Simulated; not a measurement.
# WCl (quartet): inputs that go wrong

2 inputs are run for WCl (quartet) as typed; the log has to tell whether the result can be used and what must change.

Program: an electronic-structure code, Gaussian basis. Level of theory: the settings change from run to run. These are calculated values, not measurements.

8 further runs of the same task are left out: 2 that didn't finish, 6 set aside as unsound or not needed.

**1. The geometry**

The geometry is a PBE0/def2-TZVP stationary point (not a proven minimum) of the parent state, kept for this charge and spin. No spin-orbit coupling is included. Elements past krypton take def2 core potentials.

2 atoms, charge 0, spin multiplicity 4.

Atoms are counted from 1 here; the program's logs count them from 0.

Bond lengths: W1–Cl2 2.244 Å.

**2. Try 1**

in.yaml reads:

```yaml
crystal:
  periodic: [false, false, false]
  atoms:
    - {symbol: W, position_ang: [0.000000, 0.000000, 0.000000]}
    - {symbol: Cl, position_ang: [0.000000, 0.000000, 2.243923]}
basis:
  gaussian: {orbitals: def2-SVP}
magnetization: {spin_polarized: false, initial_magnetization: 3}
correlation: {method: fic_mrcisd_q, electrons: all, active_space: {window: {electrons: 5, orbitals: 5}, states: [{multiplicity: 4, weights: [1, 1]}], root: 5}}
scf: {lower_state_search: light}
```

Run with:

```bash
$ dft run in.yaml --threads 1 --pin off --events-out ev --progress --plain --max-ram 2393MiB
```

What it wrote:

```text
Error: the active space averages no state 5, counted from zero
```

Wall time 0.03 s (1 thread of Arm Neoverse V2, shared host).

**Diagnosis.** The run was refused. The root asked for lies beyond the states averaged. Cure: average more states or name a lower root.

**3. Try 2**

in.yaml reads:

```yaml
crystal:
  periodic: [false, false, false]
  atoms:
    - {symbol: W, position_ang: [0.000000, 0.000000, 2.243923]}
    - {symbol: Cl, position_ang: [0.000000, 0.000000, 2.243923]}
basis:
  gaussian: {orbitals: def2-SVP}
magnetization: {spin_polarized: false, initial_magnetization: 3}
correlation: {method: bccd_t, electrons: outside_noble_gas}
```

Same command.

What it wrote:

```text
Error: two nuclei lie on one point
```

Run time: 0.03 s. Hardware: 1 thread of Arm Neoverse V2, shared host.

What is wrong: The run was refused. One atom lies on top of another. The shortest distance is 0.00 Å, against 2.24 Å in the geometry of step 1. Cure: restore its position.

**4. Summary**

| try | level | ended | cause | time |
| --- | --- | --- | --- | --- |
| 1 | MRCISD+Q(5,5)/def2-SVP | refused | the root asked for lies beyond the states averaged | 0.03 s |
| 2 | BCCD(T) on ROHF/def2-SVP | refused | one atom lies on top of another | 0.03 s |

2 refused.
